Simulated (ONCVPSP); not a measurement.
# Ge: generating and testing an ONCV potential

Task: generate the file, and judge it by its errors in other configurations, its logarithmic derivatives, its ghosts and its cutoff.

Method: ONCVPSP 4.0.1.1 (patched build), PBEsol, scalar-relativistic.

## (1) The atom and the settings

The settings as typed:

```
element                 : germanium (Ge, Z = 32)
type                    : optimised norm-conserving Vanderbilt (ONCV)
frozen core             : [Ne]
valence charge          : 22
reference configuration : 3s2 3p6 3d10 4s2 4p2
partial waves           : 3s+4s: rc 1.10 bohr, ncon 3, nbas 7, qcut 8.7 1/bohr, 2 projectors; 3p+4p: rc 1.00 bohr, ncon 4, nbas 7, qcut 12.7 1/bohr, 2 projectors; 3d: rc 1.00 bohr, ncon 3, nbas 7, qcut 13.5 1/bohr, 3 projectors, debl 1.2 Ha
local potential         : polynomial inside 0.85 bohr (lpopt 5, dvloc0 4 Ha)
core correction         : Teter function, fcfact 3.25, rcfact 1.45
```

The outer shells as boxes (Hund's rule for the drawing; the calculation is spin-unpolarised):

```
[Ne] core
3s [↑↓]
3p [↑↓][↑↓][↑↓]
3d [↑↓][↑↓][↑↓][↑↓][↑↓]
4s [↑↓]
4p [↑ ][↑ ][  ]
```

## (2) Generation

Ge.dat reads:

```
# ATOM AND REFERENCE CONFIGURATION
# atsym  z   nc   nv     iexc    psfile
  Ge 32.00    3    5  -116133      upf
#
#   n    l    f
    1    0    2.00
    2    0    2.00
    2    1    6.00
    3    0    2.00
    3    1    6.00
    3    2   10.00
    4    0    2.00
    4    1    2.00
#
# PSEUDOPOTENTIAL AND OPTIMIZATION
# lmax
    2
#
#   l,   rc,      ep,       ncon, nbas, qcut
    0    1.10    0.00    3    7    8.70
    1    1.00    0.00    4    7   12.70
    2    1.00    0.00    3    7   13.50
#
# LOCAL POTENTIAL
# lloc, lpopt,  rc(5),   dvloc0
    4    5    0.85    4.00
#
# VANDERBILT-KLEINMAN-BYLANDER PROJECTORs
# l, nproj, debl
    0    2    2.30
    1    2    3.50
    2    3    1.20
#
# MODEL CORE CHARGE
# icmod, fcfact, rcfact
    3    3.25    1.45
#
# LOG DERIVATIVE ANALYSIS
# epsh1, epsh2, depsh
   -8.00    5.00    0.04
#
# OUTPUT GRID
# rlmax, drl
    6.00    0.01
#
# TEST CONFIGURATIONS
# ncnf
    4
# nvcnf
#   n    l    f
    5
    3    0    2.00
    3    1    6.00
    3    2   10.00
    4    0    2.00
    4    1    1.00
#
    5
    3    0    2.00
    3    1    6.00
    3    2   10.00
    4    0    2.00
    4    1    0.00
#
    5
    3    0    2.00
    3    1    6.00
    3    2   10.00
    4    0    1.00
    4    1    0.00
#
    5
    3    0    2.00
    3    1    6.00
    3    2   10.00
    4    0    1.00
    4    1    3.00
#
```

Command:

```
$ oncvpsp.x < Ge.dat > Ge.out
```

Output in Ge.out (without the consistency checks and plot data):

```text
ONCVPSP  (Optimized Norm-Conservinng Vanderbilt PSeudopotential)
scalar-relativistic version 4.0.1.1, modified

#   n    l    f        energy (Ha)
    1    0    2.00    -4.0247926E+02
    2    0    2.00    -5.0369946E+01
    2    1    6.00    -4.4028549E+01
    3    0    2.00    -6.1781554E+00
    3    1    6.00    -4.2418163E+00
    3    2   10.00    -1.0772108E+00
    4    0    2.00    -4.3157489E-01
    4    1    2.00    -1.4321623E-01

Reference configufation results
  iterations    26
  all-electron total energy (Ha)   -2.09729404D+03

Begin loop to  construct optimized pseudo wave functions
and semi-local pseudopoentials for all angular momenta

Calculating optimized projector #   1

 for l=   0

    Fraction of norm inside rc  0.961659
    Optimizing pswf for qcut=   8.72 a_B^-1,  ecut=  37.98 Ha
    Residual kinetic energy error=  2.74D-05 Ha

    Energy error per electron        Cutoff
         Ha          eV             Ha
         0.01000     0.27211       16.90
         0.00100     0.02721       21.19
         0.00010     0.00272       25.62
         0.00001     0.00027      113.56

Calculating optimized projector #   2

 for l=   0

    Fraction of norm inside rc  0.063115
    Optimizing pswf for qcut=   8.72 a_B^-1,  ecut=  37.98 Ha
    Residual kinetic energy error=  8.05D-05 Ha

    Energy error per electron        Cutoff
         Ha          eV             Ha
         0.01000     0.27211       13.38
         0.00100     0.02721       18.02
         0.00010     0.00272       36.75
         0.00001     0.00027      136.96

Calculating optimized projector #   1

 for l=   1

    Fraction of norm inside rc  0.902092
    Optimizing pswf for qcut=  12.69 a_B^-1,  ecut=  80.51 Ha
    Residual kinetic energy error=  4.60D-06 Ha

    Energy error per electron        Cutoff
         Ha          eV             Ha
         0.01000     0.27211       47.96
         0.00100     0.02721       59.79
         0.00010     0.00272       69.32
         0.00001     0.00027       77.34

Calculating optimized projector #   2

 for l=   1

    Fraction of norm inside rc  0.022315
    Optimizing pswf for qcut=  12.69 a_B^-1,  ecut=  80.51 Ha
    Residual kinetic energy error=  2.96D-07 Ha

    Energy error per electron        Cutoff
         Ha          eV             Ha
         0.01000     0.27211       32.13
         0.00100     0.02721       46.25
         0.00010     0.00272       58.41
         0.00001     0.00027       68.36

   Wellstate for l =  2  n =  4
     eigenvalue =   0.1228
     asymptotic potential =   0.6228
     half-point radius = 11.5346

   Wellstate for l =  2  n =  5
     eigenvalue =   1.3228
     asymptotic potential =   1.8228
     half-point radius =  4.2222

Calculating optimized projector #   1

 for l=   2

    Fraction of norm inside rc  0.797215
    Optimizing pswf for qcut=  13.49 a_B^-1,  ecut=  90.93 Ha
    Residual kinetic energy error=  1.39D-04 Ha

    Energy error per electron        Cutoff
         Ha          eV             Ha
         0.01000     0.27211       71.55
         0.00100     0.02721       81.93
         0.00010     0.00272      104.64
         0.00001     0.00027      293.68

Calculating optimized projector #   2

 for l=   2

    Fraction of norm inside rc  0.006354
    Optimizing pswf for qcut=  13.49 a_B^-1,  ecut=  90.93 Ha
    Residual kinetic energy error=  2.99D-06 Ha

    Energy error per electron        Cutoff
         Ha          eV             Ha
         0.01000     0.27211       42.01
         0.00100     0.02721       61.46
         0.00010     0.00272       75.15
         0.00001     0.00027       85.90

Calculating optimized projector #   3

 for l=   2

    Fraction of norm inside rc  0.033777
    Optimizing pswf for qcut=  13.49 a_B^-1,  ecut=  90.93 Ha
    Residual kinetic energy error=  4.55D-05 Ha

    Energy error per electron        Cutoff
         Ha          eV             Ha
         0.01000     0.27211       61.43
         0.00100     0.02721       76.23
         0.00010     0.00272       87.47
         0.00001     0.00027      117.01

Construct Vanderbilt / Kleinmman-Bylander projectors

B matrix Hermiticity error, ll=   0
   1   2    1.0098E-03

  Orthonormal projector coefficients  9.8427E+00  1.7514E+00

B matrix Hermiticity error, ll=   1
   1   2    4.8255E-04

  Orthonormal projector coefficients -3.4087E+00 -1.2102E+00

B matrix Hermiticity error, ll=   2
   1   2    5.5855E-05
   1   3   -2.7925E-04
   2   3    1.4839E-05

  Orthonormal projector coefficients -3.1215E+01 -1.5164E+01 -4.5103E+00

Model core correction analysis
  based on d2Exc/dn_idn_j

d2excae - all-electron derivatives

   -4.547468D-02   -4.277928D-02   -3.458453D-02   -2.709125D-03
   -1.245222D-03
   -4.277940D-02   -4.166248D-02   -3.416317D-02   -3.172959D-03
   -1.433606D-03
   -3.458480D-02   -3.416333D-02   -3.319715D-02   -6.060385D-03
   -2.761539D-03
   -2.709076D-03   -3.172854D-03   -6.059872D-03   -3.190151D-02
   -2.442853D-02
   -1.245233D-03   -1.433608D-03   -2.761451D-03   -2.442777D-02
   -2.641471D-02

d2excps - pseudofunction derivatives with no core correction

   -5.930561D-02   -4.523723D-02   -3.628217D-02   -4.241567D-03
   -1.547280D-03
   -4.523870D-02   -4.325780D-02   -3.769269D-02   -3.419634D-03
   -1.556484D-03
   -3.628237D-02   -3.769278D-02   -3.526153D-02   -5.934580D-03
   -2.817933D-03
   -4.242627D-03   -3.419537D-03   -5.934066D-03   -3.203324D-02
   -2.444776D-02
   -1.547375D-03   -1.556489D-03   -2.817846D-03   -2.444700D-02
   -2.642127D-02

rms 2nd derivative error    3.136622E-03

rmatch, rhocmatch    0.3097  117.1895

Teter function model core charge with specified parameters

d2excps - pseudofunction derivatives with core correction

   -4.368338D-02   -4.019368D-02   -3.429637D-02   -2.890641D-03
   -1.303860D-03
   -4.019367D-02   -4.032705D-02   -3.618740D-02   -3.016698D-03
   -1.419650D-03
   -3.429638D-02   -3.618744D-02   -3.437768D-02   -5.784483D-03
   -2.748290D-03
   -2.890584D-03   -3.016584D-03   -5.783965D-03   -3.191567D-02
   -2.442831D-02
   -1.303865D-03   -1.419649D-03   -2.748202D-03   -2.442755D-02
   -2.641495D-02

rms 2nd derivative error    1.065695E-03

Pseudoatom total energy -289.745775

Diagnostic tests using Vanderbilt-Kleinman-Bylander pseudopotentials
  1 or more projectors used as specified by nproj input data

   l    rcore       rmatch      e in        delta e   norm test  slope test

   0   1.1006571   1.1340755  -6.1781554   0.0000667   1.0001548   1.0001327
   0   1.1006571   1.1340755  -0.4315749   0.0000280   1.0001153   1.0000492

   1   1.0001943   1.0305623  -4.2418163  -0.0005342   1.0004616   1.0003839
   1   1.0001943   1.0305623  -0.1432162  -0.0000033   0.9998835   1.0000699

   2   1.0001943   1.0305623  -1.0772108  -0.0002037   1.0001659   1.0000908
   2   1.0001943   1.0305623   0.1227892  -0.0000355   1.0003312   1.0003312
   2   1.0001943   1.0305623   1.3227891   0.0000360   1.0004522   1.0004522

 Testing for bound ghosts
   n   l    E NL Schr. Eq   E Basis Diag.   E Cutoff

   1   0       -6.178089       -6.178118    157.18
   2   0       -0.431547       -0.298269    157.18

   2   1       -4.242351       -4.242321    223.48
   3   1       -0.143220        0.268885    223.48

   3   2       -1.077415       -1.074522    344.68

 Testing for highly-localized positive-energy ghosts
       l    <radius>/rc     E Basis Diag.   E Cutoff

Test configuration 0

   n   l     f        eae           eps        diff
   1   0  2.0000 -402.47925915
   2   0  2.0000  -50.36994596
   2   1  6.0000  -44.02854919
   3   0  2.0000   -6.17815540   -6.17808865    6.67D-05
   3   1  6.0000   -4.24181632   -4.24235050   -5.34D-04
   3   2 10.0000   -1.07721084   -1.07741459   -2.04D-04
   4   0  2.0000   -0.43157489   -0.43154687    2.80D-05
   4   1  2.0000   -0.14321623   -0.14321950   -3.27D-06

    Total energies and differences
      AE_ref= -2.09729404D+03  AE_tst= -2.09729404D+03  dif=  0.00D+00
      PS_ref= -2.89745775D+02  PS_tst= -2.89745775D+02  dif=  2.84D-13
      PSP excitation error= -2.84D-13

Test configuration 1

   n   l     f        eae           eps        diff
   1   0  2.0000 -402.81481964
   2   0  2.0000  -50.70273372
   2   1  6.0000  -44.36169648
   3   0  2.0000   -6.51055147   -6.51044379    1.08D-04
   3   1  6.0000   -4.57423367   -4.57474433   -5.11D-04
   3   2 10.0000   -1.40889149   -1.40917090   -2.79D-04
   4   0  2.0000   -0.73106627   -0.73103121    3.51D-05
   4   1  1.0000   -0.41368296   -0.41368584   -2.88D-06

    Total energies and differences
      AE_ref= -2.09729404D+03  AE_tst= -2.09702014D+03  dif=  2.74D-01
      PS_ref= -2.89745775D+02  PS_tst= -2.89471834D+02  dif=  2.74D-01
      PSP excitation error= -4.05D-05

Test configuration 2

   n   l     f        eae           eps        diff
   1   0  2.0000 -403.22436181
   2   0  2.0000  -51.10592045
   2   1  6.0000  -44.76566347
   3   0  2.0000   -6.91266269   -6.91267398   -1.13D-05
   3   1  6.0000   -4.97630339   -4.97682983   -5.26D-04
   3   2 10.0000   -1.80910453   -1.80954803   -4.43D-04
   4   0  2.0000   -1.07613442   -1.07608748    4.69D-05

    Total energies and differences
      AE_ref= -2.09729404D+03  AE_tst= -2.09645239D+03  dif=  8.42D-01
      PS_ref= -2.89745775D+02  PS_tst= -2.88904013D+02  dif=  8.42D-01
      PSP excitation error= -1.16D-04

Test configuration 3

   n   l     f        eae           eps        diff
   1   0  2.0000 -403.75293915
   2   0  2.0000  -51.62171909
   2   1  6.0000  -45.28256486
   3   0  2.0000   -7.42891696   -7.43100411   -2.09D-03
   3   1  6.0000   -5.49206982   -5.49340130   -1.33D-03
   3   2 10.0000   -2.31953567   -2.32064299   -1.11D-03
   4   0  1.0000   -1.48424128   -1.48431716   -7.59D-05

    Total energies and differences
      AE_ref= -2.09729404D+03  AE_tst= -2.09517392D+03  dif=  2.12D+00
      PS_ref= -2.89745775D+02  PS_tst= -2.87625391D+02  dif=  2.12D+00
      PSP excitation error= -2.64D-04

Test configuration 4

   n   l     f        eae           eps        diff
   1   0  2.0000 -402.54582572
   2   0  2.0000  -50.43387774
   2   1  6.0000  -44.09247736
   3   0  2.0000   -6.24414314   -6.24528137   -1.14D-03
   3   1  6.0000   -4.30760385   -4.30861096   -1.01D-03
   3   2 10.0000   -1.14115870   -1.14163584   -4.77D-04
   4   0  1.0000   -0.46671607   -0.46673864   -2.26D-05
   4   1  3.0000   -0.16862105   -0.16862083    2.19D-07

    Total energies and differences
      AE_ref= -2.09729404D+03  AE_tst= -2.09700073D+03  dif=  2.93D-01
      PS_ref= -2.89745775D+02  PS_tst= -2.89452454D+02  dif=  2.93D-01
      PSP excitation error= -1.85D-05
```

It took 5.6 s on 1 thread of Neoverse-V1, shared host.

Partial waves on a coarse radial grid (AE all-electron, PS pseudo):

| r (bohr) | 3d AE | 3d PS | 3s AE | 3s PS |
| --- | --- | --- | --- | --- |
| 0.055 | 0.0428 | 0.0057 | 0.0932 | 0.2208 |
| 0.110 | 0.2025 | 0.0428 | -0.6342 | 0.4340 |
| 0.165 | 0.4265 | 0.1336 | -0.7219 | 0.6327 |
| 0.220 | 0.6520 | 0.2850 | -0.3486 | 0.8105 |
| 0.275 | 0.8427 | 0.4865 | 0.1761 | 0.9624 |
| 0.330 | 0.9857 | 0.7130 | 0.6630 | 1.0846 |
| 0.385 | 1.0807 | 0.9325 | 1.0325 | 1.1750 |
| 0.440 | 1.1331 | 1.1146 | 1.2690 | 1.2326 |
| 0.495 | 1.1511 | 1.2373 | 1.3878 | 1.2582 |
| 0.550 | 1.1431 | 1.2924 | 1.4153 | 1.2539 |
| 0.605 | 1.1165 | 1.2851 | 1.3786 | 1.2230 |
| 0.660 | 1.0771 | 1.2297 | 1.2999 | 1.1697 |
| 0.715 | 1.0294 | 1.1454 | 1.1969 | 1.0988 |
| 0.770 | 0.9769 | 1.0507 | 1.0824 | 1.0153 |
| 0.825 | 0.9219 | 0.9596 | 0.9654 | 0.9241 |
| 0.880 | 0.8663 | 0.8799 | 0.8516 | 0.8293 |
| 0.935 | 0.8113 | 0.8136 | 0.7445 | 0.7347 |
| 0.990 | 0.7577 | 0.7576 | 0.6462 | 0.6431 |
| 1.045 | 0.7060 | 0.7059 | 0.5575 | 0.5570 |
| 1.100 | 0.6567 | 0.6566 | 0.4786 | 0.4785 |
| 1.155 | 0.6100 | 0.6099 | 0.4091 | 0.4090 |
| 1.210 | 0.5659 | 0.5658 | 0.3484 | 0.3484 |
| 1.265 | 0.5245 | 0.5244 | 0.2958 | 0.2958 |
| 1.320 | 0.4857 | 0.4856 | 0.2505 | 0.2505 |
| 1.375 | 0.4495 | 0.4495 | 0.2116 | 0.2116 |
| 1.430 | 0.4159 | 0.4158 | 0.1785 | 0.1784 |

Densities times 4π (e/bohr³); a dash where the program caps the true core:

| r (bohr) | pseudo valence | true core | model core |
| --- | --- | --- | --- |
| 0.055 | 38.32 | – | 363.1 |
| 0.165 | 60.8 | – | 247.1 |
| 0.275 | 100.9 | 227.9 | 110.9 |
| 0.385 | 128.4 | 26.39 | 30.3 |
| 0.495 | 117.8 | 2.793 | 4.148 |
| 0.605 | 81.39 | 0.2863 | 0.1391 |
| 0.715 | 46.46 | 0.02923 | 0.005737 |
| 0.825 | 24.54 | 0.003003 | 0.002385 |
| 0.935 | 13.27 | 0.0003082 | 0.0001831 |
| 1.045 | 7.631 | 3.227e-05 | 0.0001675 |
| 1.155 | 4.619 | 3.473e-06 | 1.384e-05 |
| 1.265 | 2.975 | 3.869e-07 | 2.218e-05 |
| 1.375 | 2.049 | 0 | 0 |

## (3) The configuration tests of the same run

Energies count from the reference configuration 3s2 3p6 3d10 4s2 4p2; the error is all-electron less pseudo.

```csv
valence configuration,charge,ΔE all-electron (eV),error AE − PS (meV)
3s2 3p6 3d10 4s2 4p1,+1,7.453,-1.1
3s2 3p6 3d10 4s2 4p0,+2,22.902,-3.2
3s2 3p6 3d10 4s1 4p0,+3,57.691,-7.2
3s2 3p6 3d10 4s1 4p3,0,7.981,-0.5
```

## (4) Logarithmic derivatives

Taken from the files of the generation run. The phase is arctan(r·R′/R) of the radial function R, unwrapped, with energies in Ha. A pole is an energy at which the radial function vanishes at the test radius. The pseudo phase is shifted by a multiple of π to meet the all-electron one at the reference energy. Levels narrower than the energy grid can be missing from the poles. The last column is the largest difference on the grid between −0.5 and +0.5 Ha.

```tsv
channel	radius (bohr)	reference (Ha)	poles AE	poles PS	window around the reference with phases within 0.05 rad (Ha)	largest difference near zero (rad)
s	1.11	-0.43	-5.50	-5.49	the whole range	0.000
p	1.01	-0.14	-2.82	-2.82	the whole range	0.000
d	1.01	-1.08	0.42	0.42	the whole range	0.000
```

Phases (rad) along the scan:

| E (Ha) | s AE | s PS | p AE | p PS |
| --- | --- | --- | --- | --- |
| -7.96 | 0.882 | 0.884 | 1.009 | 1.009 |
| -7.24 | 0.242 | 0.245 | 0.869 | 0.869 |
| -6.52 | -1.067 | -1.066 | 0.595 | 0.595 |
| -5.80 | -1.492 | -1.492 | -0.001 | -0.001 |
| -5.08 | -1.646 | -1.645 | -0.789 | -0.789 |
| -4.36 | -1.734 | -1.734 | -1.228 | -1.228 |
| -3.64 | -1.802 | -1.802 | -1.437 | -1.437 |
| -2.92 | -1.866 | -1.866 | -1.558 | -1.558 |
| -2.20 | -1.935 | -1.935 | -1.641 | -1.642 |
| -1.48 | -2.018 | -2.018 | -1.708 | -1.708 |
| -0.76 | -2.128 | -2.128 | -1.768 | -1.768 |
| -0.04 | -2.287 | -2.287 | -1.828 | -1.828 |
| 0.68 | -2.533 | -2.533 | -1.894 | -1.894 |
| 1.40 | -2.910 | -2.909 | -1.972 | -1.972 |
| 2.12 | -3.383 | -3.379 | -2.073 | -2.073 |
| 2.84 | -3.791 | -3.786 | -2.212 | -2.212 |
| 3.56 | -4.063 | -4.058 | -2.418 | -2.418 |
| 4.28 | -4.235 | -4.231 | -2.728 | -2.728 |
| 5.00 | -4.348 | -4.345 | -3.148 | -3.149 |

## (5) Plane-wave cutoff and ghosts

Read off the output, the cutoffs (Ha) at which the residual kinetic energy of the hardest occupied pseudo-wave falls to 1 and 0.1 mHa per electron: 82 Ha and 105 Ha.

The program's own ghost test: no bound ghost flagged; no localised positive-energy state flagged.

Cutoff (Ha) at which the first wave of each channel reaches a given error (Ha per electron):

| error | s | p | d |
| --- | --- | --- | --- |
| 1.0e-02 | 16.9 | 48.0 | 71.6 |
| 3.2e-03 | 19.1 | 54.1 | 77.0 |
| 1.0e-03 | 21.2 | 59.8 | 81.9 |
| 3.2e-04 | 23.0 | 64.8 | 87.0 |
| 1.0e-04 | 25.6 | 69.3 | 104.6 |
| 3.2e-05 | 36.6 | 73.1 | 204.6 |
| 1.0e-05 | 113.6 | 77.3 | 293.7 |

## (6) Summary of results

| quantity | value |
| --- | --- |
| cutoffs for 1 and 0.1 mHa per electron, occupied waves | 82 Ha and 105 Ha |
| bound ghosts | none found |
| GHOST(+) flags | none at low energy |
| largest miss of a reference level | 15 meV (3p) |
| largest test error (AE − PS) | -7.2 meV, for 3s2 3p6 3d10 4s1 4p0 |
| largest phase difference near zero energy, channels read | 0.000 rad |
| rms error of d²Exc/dn², without and with the model core | 3.14 and 1.07 mHa |

In words: The worst unpolarised test, 3s2 3p6 3d10 4s1 4p0, is off by 7.2 meV on 57.7 eV; by total energies transferability rates as good. It counts as very hard, with 82 Ha needed at the looser tolerance. At the looser tolerance the 3d wave is the slowest; 3p needs 60 Ha. No bound ghost shows below the valence levels. Near zero energy the phases of the channels with partial waves agree within 0.001 rad. These are tests on the free atom; a crystal test is still owed.
